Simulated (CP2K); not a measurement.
# C2H4ClSi (SMILES C=C[SiH]Cl) at USOS-MP2/6-31G(d) (density fitting, spherical functions, minimax 0, ngrids 4, quadrature points 10)

Aim: the vertical electron affinity of C2H4ClSi at USOS-MP2/6-31G* (density fitting, spherical functions, minimax 0, ngrids 4, quadrature points 10), from 2 runs. 

The results are computed with CP2K 2026.2.

## Step 1: The structure to begin with

C2H4ClSi: 8 atoms, total charge 0, spin state doublet. As SMILES, `C=C[SiH]Cl`. The coordinates come from a PBE0-D4/def2-TZVP relaxation.

Bond lengths: C1–C2 1.335 Å, C2–Si3 1.841 Å, Si3–Cl4 2.059 Å, C1–H5 1.087 Å, C1–H6 1.086 Å, C2–H7 1.088 Å, Si3–H8 1.489 Å. Angles: C1–C2–Si3 122.0°, C2–Si3–Cl4 111.3°, C1–C2–H7 119.1°, Si3–C2–H7 118.7°, C2–C1–H5 121.9°, C2–C1–H6 122.0°, C2–Si3–H8 111.0°, Cl4–Si3–H8 109.0°, H5–C1–H6 116.1°.

## Step 2: A single-point energy at USOS-MP2/6-31G(d) (density fitting, spherical functions, minimax 0, ngrids 4, quadrature points 10)

Input file qs.inp:

```
&FORCE_EVAL
   METHOD QUICKSTEP
   &DFT
      BASIS_SET_FILE_NAME ./6_31gs.basis
      POTENTIAL_FILE_NAME POTENTIAL
      AUTO_BASIS RI_AUX MEDIUM
      SORT_BASIS EXP
      CHARGE 0
      MULTIPLICITY 2
      UNRESTRICTED_KOHN_SHAM T
      # Quickstep
      &QS
         METHOD GAPW
         EPS_DEFAULT 1.0E-10
      &END QS
      # plane-wave cutoff in Ry
      &MGRID
         CUTOFF 220
         REL_CUTOFF 50
         NGRIDS 4
      &END MGRID
      &POISSON
         PERIODIC NONE
         POISSON_SOLVER WAVELET
      &END POISSON
      &SCF
         SCF_GUESS ATOMIC
         EPS_SCF 1.0E-07
         MAX_SCF 60
         ADDED_MOS 3
         &DIAGONALIZATION
            ALGORITHM STANDARD
         &END DIAGONALIZATION
         &MIXING
            METHOD DIRECT_P_MIXING
            ALPHA 0.4
         &END MIXING
      &END SCF
      &XC
         &XC_FUNCTIONAL NONE
         &END XC_FUNCTIONAL
         # exact exchange
         &HF
            FRACTION 1
            &SCREENING
               EPS_SCHWARZ 1.0E-09
               SCREEN_ON_INITIAL_P F
            &END SCREENING
            &INTERACTION_POTENTIAL
               POTENTIAL_TYPE COULOMB
            &END INTERACTION_POTENTIAL
            &MEMORY
               MAX_MEMORY 1050
            &END MEMORY
         &END HF
         # correlation from orbitals
         &WF_CORRELATION
            &RI_SOS_MP2
               QUADRATURE_POINTS 10
            &END RI_SOS_MP2
            SCALE_S 1.3
            MEMORY 900
            &INTEGRALS
               ERI_METHOD OS
            &END INTEGRALS
            &LOW_SCALING
            &END LOW_SCALING
         &END WF_CORRELATION
      &END XC
      # extra output
      &PRINT
         &MOMENTS
            PERIODIC F
            REFERENCE COM
            MAX_MOMENT 1
         &END MOMENTS
         &MO ON
            ENERGIES T
            OCCUPATION_NUMBERS T
            NDIGITS 6
            &EACH
               QS_SCF 0
            &END EACH
            ADD_LAST NUMERIC
         &END MO
         &HIRSHFELD OFF
         &END HIRSHFELD
      &END PRINT
   &END DFT
   # structure
   &SUBSYS
      &CELL
         ABC [angstrom] 14.3 14.3 14.3
         PERIODIC NONE
      &END CELL
      &COORD
         C      0.647000     1.027000    -0.659700
         C      0.628500    -0.066700     0.105400
         Si    -0.903600    -0.642600     0.947100
         Cl    -1.031600    -2.697900     0.941300
         H     -0.256900     1.588200    -0.880600
         H      1.563900     1.404900    -1.102500
         H      1.561300    -0.591000     0.301600
         H     -2.116300    -0.079100     0.291500
      &END COORD
      &TOPOLOGY
         &CENTER_COORDINATES
         &END CENTER_COORDINATES
      &END TOPOLOGY
      &KIND C
         BASIS_SET 6-31Gs
         POTENTIAL ALL
      &END KIND
      &KIND Si
         BASIS_SET 6-31Gs
         POTENTIAL ALL
      &END KIND
      &KIND Cl
         BASIS_SET 6-31Gs
         POTENTIAL ALL
      &END KIND
      &KIND H
         BASIS_SET 6-31Gs
         POTENTIAL ALL
      &END KIND
   &END SUBSYS
&END FORCE_EVAL

&GLOBAL
   PROJECT_NAME qs
   RUN_TYPE ENERGY
   PRINT_LEVEL MEDIUM
&END GLOBAL
```

Run with:

```
OMP_NUM_THREADS=1 cp2k.psmp qs.inp > qs.out
```

The program printed:

```text
CP2K| version string:                                       CP2K version 2026.2
[...]
 GLOBAL| Method name                                                        CP2K
[...]
 GLOBAL| Run type                                                         ENERGY
[...]
 DFT| Spin unrestricted (spin-polarized) Kohn-Sham calculation               UKS
 DFT| Multiplicity                                                             2
[...]
 DFT| Charge                                                                   0
[...]
 QS| Method:                                                                GAPW
[...]
 QS| Density cutoff [a.u.]:                                                110.0
[...]
 QS| Relative density cutoff [a.u.]:                                        25.0
[...]
                             - Atoms:                                          8
[...]
                             - Spherical basis functions:                     72
[...]
 Number of electrons:                                                         24
[...]
     1 P_Mix/Diag. 0.40E+00    4.6     0.24012392      -827.3112887206 -8.27E+02
[...]
    28 DIIS/Diag.  0.82E-07    1.1     0.00000005      -826.4518204801 -5.68E-13
  *** SCF run converged in    28 steps ***
[...]
  Overlap energy of the core charge distribution:               0.00000741906265
  Self energy of the core charge distribution:               -388.37022271501684
  Core Hamiltonian energy:                                   -440.31011108355926
  Hartree energy:                                             106.47966997569489
  Exchange-correlation energy:                                  0.00000000000000
  Hartree-Fock Exchange energy:                               -59.79260883051246
[...]
  Ideal and single determinant S**2 :                    0.750000       0.885597
[...]
                     Mulliken Population Analysis
 #  Atom  Element  Kind  Atomic population (alpha,beta) Net charge  Spin moment
       1     C        1         3.472339     2.878671    -0.351009     0.593668
       2     C        1         2.947292     3.455621    -0.402914    -0.508329
       3     Si       2         7.139416     6.223230     0.637353     0.916186
       4     Cl       3         8.687879     8.667866    -0.355745     0.020013
       5     H        4         0.384900     0.427256     0.187844    -0.042355
       6     H        4         0.383179     0.421860     0.194961    -0.038680
       7     H        4         0.410692     0.378550     0.210757     0.032142
       8     H        4         0.574302     0.546945    -0.121247     0.027357
 # Total charge and spin       24.000000    23.000000    -0.000000     1.000000
[...]
  Dipole moment [Debye]
    X=  0.8907337E+00 Y=  0.2445749E+01 Z= -0.4844439E+00  Total=      2.6475988
[...]
 ENERGY| Total FORCE_EVAL ( QS ) energy [hartree]           -826.880666925690093
[...]
```

Run time: 44 s. Hardware: 1 thread of Arm Neoverse V2, shared host; peak memory 0.87 GiB.

## Step 3: The singlet anion

Input file mol.inp:

```
&GLOBAL
  PROJECT_NAME mol
  RUN_TYPE ENERGY
  PRINT_LEVEL MEDIUM
&END

&FORCE_EVAL
  METHOD QS
  &DFT
    BASIS_SET_FILE_NAME ./6_31gs.basis
    POTENTIAL_FILE_NAME POTENTIAL
    AUTO_BASIS RI_AUX MEDIUM
    SORT_BASIS EXP
    CHARGE -1
    &QS
      METHOD GAPW
      EPS_DEFAULT 1.0E-10
    &END
    # real-space grids
    &MGRID
      CUTOFF 220
      REL_CUTOFF 50
      NGRIDS 4
    &END
    &POISSON
      PERIODIC NONE
      POISSON_SOLVER WAVELET
    &END
    &SCF
      SCF_GUESS ATOMIC
      EPS_SCF 1.0E-07
      MAX_SCF 80
      ADDED_MOS 5
      &DIAGONALIZATION
        ALGORITHM STANDARD
      &END
      &MIXING
        METHOD DIRECT_P_MIXING
        ALPHA 0.4
      &END
    &END
    # functional
    &XC
      &XC_FUNCTIONAL NONE
      &END
      # exact exchange
      &HF
        FRACTION 1
        &SCREENING
          EPS_SCHWARZ 1.0E-09
        &END
        &MEMORY
          MAX_MEMORY 1050
        &END
      &END
      # correlation from orbitals
      &WF_CORRELATION
        &RI_SOS_MP2
          QUADRATURE_POINTS 10
        &END
        SCALE_S 1.3
        MEMORY 900
        &INTEGRALS
          ERI_METHOD OS
        &END
        &LOW_SCALING
        &END
      &END
    &END
    # extra output
    &PRINT
      &MOMENTS
        PERIODIC F
        REFERENCE COM
        MAX_MOMENT 1
      &END
      &MO ON
        ENERGIES T
        OCCUPATION_NUMBERS T
        NDIGITS 6
        &EACH
          QS_SCF 0
        &END
        ADD_LAST NUMERIC
      &END
      &HIRSHFELD OFF
      &END
    &END
  &END
  # structure
  &SUBSYS
    &CELL
      ABC 14.3 14.3 14.3
      PERIODIC NONE
    &END
    &COORD
      C      0.647000     1.027000    -0.659700
      C      0.628500    -0.066700     0.105400
      Si    -0.903600    -0.642600     0.947100
      Cl    -1.031600    -2.697900     0.941300
      H     -0.256900     1.588200    -0.880600
      H      1.563900     1.404900    -1.102500
      H      1.561300    -0.591000     0.301600
      H     -2.116300    -0.079100     0.291500
    &END
    &TOPOLOGY
      &CENTER_COORDINATES
      &END
    &END
    &KIND C
      BASIS_SET 6-31Gs
      POTENTIAL ALL
    &END
    &KIND Si
      BASIS_SET 6-31Gs
      POTENTIAL ALL
    &END
    &KIND Cl
      BASIS_SET 6-31Gs
      POTENTIAL ALL
    &END
    &KIND H
      BASIS_SET 6-31Gs
      POTENTIAL ALL
    &END
  &END
&END
```

Run with:

```
OMP_NUM_THREADS=1 cp2k.psmp -i mol.inp > mol.out 2>&1
```

The program printed:

```text
CP2K| version string:                                       CP2K version 2026.2
[...]
 GLOBAL| Method name                                                        CP2K
[...]
 GLOBAL| Run type                                                         ENERGY
[...]
 DFT| Spin restricted Kohn-Sham (RKS) calculation                            RKS
 DFT| Multiplicity                                                             1
[...]
 DFT| Charge                                                                  -1
[...]
 QS| Method:                                                                GAPW
[...]
 QS| Density cutoff [a.u.]:                                                110.0
[...]
 QS| Relative density cutoff [a.u.]:                                        25.0
[...]
                             - Atoms:                                          8
[...]
                             - Spherical basis functions:                     72
[...]
 Number of electrons:                                                         48
[...]
     1 P_Mix/Diag. 0.40E+00    4.5     0.53241387      -838.0913348936 -8.38E+02
[...]
    20 DIIS/Diag.  0.13E-06    0.8     0.00000008      -826.4360971460  5.68E-13
  *** SCF run converged in    20 steps ***
[...]
  Overlap energy of the core charge distribution:               0.00000741906265
  Self energy of the core charge distribution:               -388.37022271501684
  Core Hamiltonian energy:                                   -440.10974081776948
  Hartree energy:                                             106.48200786083534
  Exchange-correlation energy:                                  0.00000000000000
  Hartree-Fock Exchange energy:                               -59.98828419899065
[...]
                     Mulliken Population Analysis
 #  Atom  Element  Kind  Atomic population                           Net charge
       1     C        1          6.437856                             -0.437856
       2     C        1          6.298593                             -0.298593
       3     Si       2         13.950070                              0.049930
       4     Cl       3         17.483171                             -0.483171
       5     H        4          0.866456                              0.133544
       6     H        4          0.898985                              0.101015
       7     H        4          0.862517                              0.137483
       8     H        4          1.202352                             -0.202352
 # Total charge                             48.000000                 -1.000000
[...]
  Dipole moment [Debye]
    X=  0.1516184E+01 Y= -0.9805024E+00 Z= -0.2655595E+01  Total=      3.2112899
[...]
 ENERGY| Total FORCE_EVAL ( QS ) energy [hartree]           -826.896136436015354
[...]
```

Run time: 26 s. Hardware: 1 thread of Arm Neoverse V2, shared host; peak memory 0.81 GiB.

## Step 4: Outcome

Level: USOS-MP2/6-31G* (density fitting, spherical functions, minimax 0, ngrids 4, quadrature points 10).

| quantity | value |
| --- | --- |
| doublet C2H4ClSi: total energy | -826.88067 Eh |
| doublet C2H4ClSi: dipole moment (of the density that the program reports) | 2.65 D |
| doublet C2H4ClSi: HOMO energy (Hartree–Fock orbitals) (highest over α and β) | -8.85 eV |
| doublet C2H4ClSi: LUMO energy (Hartree–Fock orbitals) (lowest over α and β) | 1.33 eV |
| doublet C2H4ClSi: correlation energy | -428.8 mEh |
| doublet C2H4ClSi: ⟨S²⟩ of the reference determinant | 0.886 |
| singlet anion: total energy | -826.89614 Eh |
| singlet anion: HOMO energy (Hartree–Fock orbitals) | -0.62 eV |
| singlet anion: LUMO energy (Hartree–Fock orbitals) | 8.65 eV |
| singlet anion: HOMO–LUMO gap (to an unbound level, set by the basis) | 9.28 eV |
| singlet anion: correlation energy | -460.0 mEh |
| vertical electron affinity (to the singlet anion) | 0.421 eV |

At fixed nuclei the extra electron is bound by 0.42 eV (40.6 kJ/mol). The basis has no diffuse functions, so the error can be as large as this value. ⟨S²⟩ (doublet C2H4ClSi) is 0.89 where a pure doublet has 0.75: the reference is spin-contaminated.
